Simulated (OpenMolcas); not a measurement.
# CH2I2 (diiodomethane): FNO-MP2/3-21G (Cholesky decomposition, virtual fraction 0.6)

Aim: the energy change on altering one bond length of CH2I2 (diiodomethane) at FNO-MP2/3-21G (Cholesky decomposition, virtual fraction 0.6), from 2 runs. 

The calculation is run with OpenMolcas 26.06.

## Step 1: Starting point

CH2I2: 5 atoms, total charge 0, spin state singlet. As SMILES, `ICI`. Geometry: relaxed at PBE0-D4/def2-TZVP.

Bond lengths: I1–C2 2.122 Å, C2–I3 2.122 Å, C2–H4 1.084 Å, C2–H5 1.084 Å. Angles: I1–C2–I3 115.2°, I1–C2–H4 107.5°, I1–C2–H5 107.5°, I3–C2–H4 107.5°, I3–C2–H5 107.5°, H4–C2–H5 111.7°.

## Step 2: A single-point energy at FNO-MP2/3-21G (Cholesky decomposition, virtual fraction 0.6)

Input file struct.xyz:

```xyz
5

I     -0.649400    -0.998600     1.624400
C     -0.133200     0.090700    -0.122200
I      1.923900     0.045000    -0.642100
H     -0.403500     1.126400     0.047700
H     -0.688000    -0.337100    -0.949100
```

Input file job.input:

```
>>> EXPORT MOLCAS_PRINT=2

&gateway
 coord = struct.xyz
 basis = 3-21G
 group = NoSym

&seward
 high

&scf
 prorbitals = 1 1

&mbpt2
 fnomp2 = 0.6
 domp2
 frozen = 37
```

Started as:

```
$ export MOLCAS_MEM=1860
$ pymolcas job.input > job.log
```

The log of the run:

```text
--- Start Module: gateway ---

                                              &GATEWAY

                       available to each process: 1.9 GB of memory, 1 thread

++    Symmetry information:
      ---------------------

                    Character Table for C1

                             E
                    a        1  x, y, xy, Rz, z, xz, Ry, yz, Rx, I
--

++    Basis set information:
      ----------------------

      Basis set label: I.3-21G.........

      Electronic valence basis set:
      ------------------
      Associated Effective Charge  53.000000 au
      Associated Actual Charge     53.000000 au
      Nuclear Model: Point charge

      Shell  nPrim  nBasis  Cartesian Spherical Contaminant
         s      15       6        X
         p      12       5        X
         d       6       2        X

      Basis set label: C.3-21G.........

      Electronic valence basis set:
      ------------------
      Associated Effective Charge   6.000000 au
      Associated Actual Charge      6.000000 au
      Nuclear Model: Point charge

      Shell  nPrim  nBasis  Cartesian Spherical Contaminant
         s       6       3        X
         p       3       2        X

      Basis set label: I.3-21G.........

      Electronic valence basis set:
      ------------------
      Associated Effective Charge  53.000000 au
      Associated Actual Charge     53.000000 au
      Nuclear Model: Point charge

      Shell  nPrim  nBasis  Cartesian Spherical Contaminant
         s      15       6        X
         p      12       5        X
         d       6       2        X

      Basis set label: H.3-21G.........

      Electronic valence basis set:
      ------------------
      Associated Effective Charge   1.000000 au
      Associated Actual Charge      1.000000 au
      Nuclear Model: Point charge

      Shell  nPrim  nBasis  Cartesian Spherical Contaminant
         s       3       2        X
--

[... 97 lines left out ...]
      Nuclear repulsion energy =  621.65729393
[... 43 lines left out ...]
++ Convergence information
                                   SCF        iterations: Energy and convergence statistics
[... 17 lines left out ...]
       Convergence after  10 Iterations
[... 3 lines left out ...]
 *                                             SCF/KS-DFT Program, Final results                                             *
 *                                                       Final Results                                                       *
[... 77 lines left out ...]
      Dipole Moment (debye):
[... 20 lines left out ...]
WARNING!
[... 13 lines left out ...]
      Nuclear repulsion energy =  621.65729393
[... 31 lines left out ...]
      ********************************************************************************************************
      *                                               Results                                                *
      ********************************************************************************************************

-------------------------------------------------------
 Start FNO-MP2 section
-------------------------------------------------------

 NOs specified:  60% of the total virtual space
 ------------------------------------------------------
    Symm.     Trace     (Full Dmat)     (Partial Dmat)
 ------------------------------------------------------
       1               0.189413E-01      0.182170E-01
 ------------------------------------------------------
   Sum :               0.189413E-01      0.182170E-01
 ------------------------------------------------------

 Secondary orbitals after selection:  13
 Deleted orbitals after selection:     9

 Energies of the active virtual orbitals

 symmetry species 1                          0.119422      0.195473      0.495144      0.565016      0.569874
                                             0.572628      0.601589      0.606001      0.703226      0.836269
                                             0.920898      0.950161      1.504928

-------------------------------------------------------
 End FNO-MP2 section
-------------------------------------------------------

       SCF energy                           =   -13814.4854237378 a.u.
       Second-order correlation energy      =       -0.1359818388 a.u.
       ( Opposite-Spin contribution         =       -0.1051830220 )
       ( Same-Spin contribution             =       -0.0280708155 )
       ( Truncation error estimate          =       -0.0027280014 )

       Total energy                         =   -13814.6214055766 a.u.

       Reference weight ( Cref**2 )         =        0.93907

::    Total MBPT2 energy                           -13814.6214055766

       Zeroth-order energy (E0)             =    -8003.6321466518 a.u.

       Shanks-type energy S1(E)             =   -13814.6214087589 a.u.

--- Stop Module: mbpt2 /rc=_RC_ALL_IS_WELL_ ---

.##################.
.# Happy landing! #.
.##################.

    Timing: Wall=6.34 User=5.60 System=0.69
```

Wall time 6.6 s (1 thread of Arm Neoverse V2, shared host); peak memory 0.095 GiB.

## Step 3: The distorted shape

Input file struct.xyz:

```xyz
5

I     -0.371985    -0.784688     2.037873
C      0.144215     0.304612     0.291273
I      2.201315     0.258912    -0.228627
H     -0.126085     1.340312     0.461173
H     -0.688000    -0.337100    -0.949100
```

Input file job.input:

```
&GATEWAY
  Coord=struct.xyz
  Basis=3-21G
  Group=NoSym

&SEWARD
  High

&SCF
  PrOrbitals=1 1

&MBPT2
  FNOMP2=0.6
  DoMP2
  Frozen=37
```

Started as:

```
$ export MOLCAS_MEM=1860
$ pymolcas job.input > job.log
```

The log of the run:

```text
--- Start Module: gateway ---

                                              &GATEWAY

                       available to each process: 1.9 GB of memory, 1 thread

++    Symmetry information:
      ---------------------

                    Character Table for C1

                             E
                    a        1  x, y, xy, Rz, z, xz, Ry, yz, Rx, I
--

++    Basis set information:
      ----------------------

      Basis set label: I.3-21G.........

      Electronic valence basis set:
      ------------------
      Associated Effective Charge  53.000000 au
      Associated Actual Charge     53.000000 au
      Nuclear Model: Point charge

      Shell  nPrim  nBasis  Cartesian Spherical Contaminant
         s      15       6        X
         p      12       5        X
         d       6       2        X

      Basis set label: C.3-21G.........

      Electronic valence basis set:
      ------------------
      Associated Effective Charge   6.000000 au
      Associated Actual Charge      6.000000 au
      Nuclear Model: Point charge

      Shell  nPrim  nBasis  Cartesian Spherical Contaminant
         s       6       3        X
         p       3       2        X

      Basis set label: I.3-21G.........

      Electronic valence basis set:
      ------------------
      Associated Effective Charge  53.000000 au
      Associated Actual Charge     53.000000 au
      Nuclear Model: Point charge

      Shell  nPrim  nBasis  Cartesian Spherical Contaminant
         s      15       6        X
         p      12       5        X
         d       6       2        X

      Basis set label: H.3-21G.........

      Electronic valence basis set:
      ------------------
      Associated Effective Charge   1.000000 au
      Associated Actual Charge      1.000000 au
      Nuclear Model: Point charge

      Shell  nPrim  nBasis  Cartesian Spherical Contaminant
         s       3       2        X
--

[... 91 lines left out ...]
      Nuclear repulsion energy =  617.98277271
[... 43 lines left out ...]
++ Convergence information
                                   SCF        iterations: Energy and convergence statistics
[... 17 lines left out ...]
       Convergence after  10 Iterations
[... 3 lines left out ...]
 *                                             SCF/KS-DFT Program, Final results                                             *
 *                                                       Final Results                                                       *
[... 77 lines left out ...]
      Dipole Moment (debye):
[... 20 lines left out ...]
WARNING!
[... 13 lines left out ...]
      Nuclear repulsion energy =  617.98277271
[... 31 lines left out ...]
      ********************************************************************************************************
      *                                               Results                                                *
      ********************************************************************************************************

-------------------------------------------------------
 Start FNO-MP2 section
-------------------------------------------------------

 NOs specified:  60% of the total virtual space
 ------------------------------------------------------
    Symm.     Trace     (Full Dmat)     (Partial Dmat)
 ------------------------------------------------------
       1               0.224068E-01      0.216649E-01
 ------------------------------------------------------
   Sum :               0.224068E-01      0.216649E-01
 ------------------------------------------------------

 Secondary orbitals after selection:  13
 Deleted orbitals after selection:     9

 Energies of the active virtual orbitals

 symmetry species 1                          0.112086      0.195131      0.205666      0.492251      0.561061
                                             0.573369      0.574506      0.600863      0.657849      0.874240
                                             0.936949      1.125091      1.547141

-------------------------------------------------------
 End FNO-MP2 section
-------------------------------------------------------

       SCF energy                           =   -13814.3975009896 a.u.
       Second-order correlation energy      =       -0.1482077505 a.u.
       ( Opposite-Spin contribution         =       -0.1156199022 )
       ( Same-Spin contribution             =       -0.0297906383 )
       ( Truncation error estimate          =       -0.0027972101 )

       Total energy                         =   -13814.5457087401 a.u.

       Reference weight ( Cref**2 )         =        0.92653

::    Total MBPT2 energy                           -13814.5457087401

       Zeroth-order energy (E0)             =    -8007.2664189248 a.u.

       Shanks-type energy S1(E)             =   -13814.5457125227 a.u.

--- Stop Module: mbpt2 /rc=_RC_ALL_IS_WELL_ ---

.##################.
.# Happy landing! #.
.##################.

    Timing: Wall=6.33 User=5.56 System=0.71
```

Wall time 6.6 s (1 thread of Arm Neoverse V2, shared host); peak memory 0.095 GiB.

## Step 4: Summary of results

At FNO-MP2/3-21G (Cholesky decomposition, virtual fraction 0.6), 37 core orbitals frozen:

```
                                                         quantity            value
                                        first shape: total energy  -13814.62141 Eh
                  first shape: dipole moment (mean-field density)           1.39 D
                 first shape: HOMO energy (Hartree–Fock orbitals)         -9.57 eV
                 first shape: LUMO energy (Hartree–Fock orbitals)          1.90 eV
               first shape: HOMO–LUMO gap (Hartree–Fock orbitals)         11.47 eV
        first shape: correlation energy (37 core orbitals frozen)       -136.0 mEh
                                    distorted shape: total energy  -13814.54571 Eh
              distorted shape: dipole moment (mean-field density)           1.08 D
             distorted shape: HOMO energy (Hartree–Fock orbitals)         -9.62 eV
             distorted shape: LUMO energy (Hartree–Fock orbitals)          1.53 eV
           distorted shape: HOMO–LUMO gap (Hartree–Fock orbitals)         11.14 eV
    distorted shape: correlation energy (37 core orbitals frozen)       -148.2 mEh
energy change with the C2–H5 bond stretched from 1.084 to 1.626 Å         2.060 eV
```

One bond (distorted shape) is far stretched, which a spin-restricted single reference describes badly; perturbation theory on it can break down and give far too much correlation. With the C2–H5 bond stretched from 1.084 to 1.626 Å the energy rises by 2.06 eV (199 kJ/mol). The first shape isn't relaxed at this level, so the change isn't measured from a minimum. A restricted reference can't describe the breaking bond well at this length. Mulliken charges (first shape) of the mean-field density run from -1.10 on C2 to +0.31 on H4. Relativity is left out although the molecule holds a heavy atom.
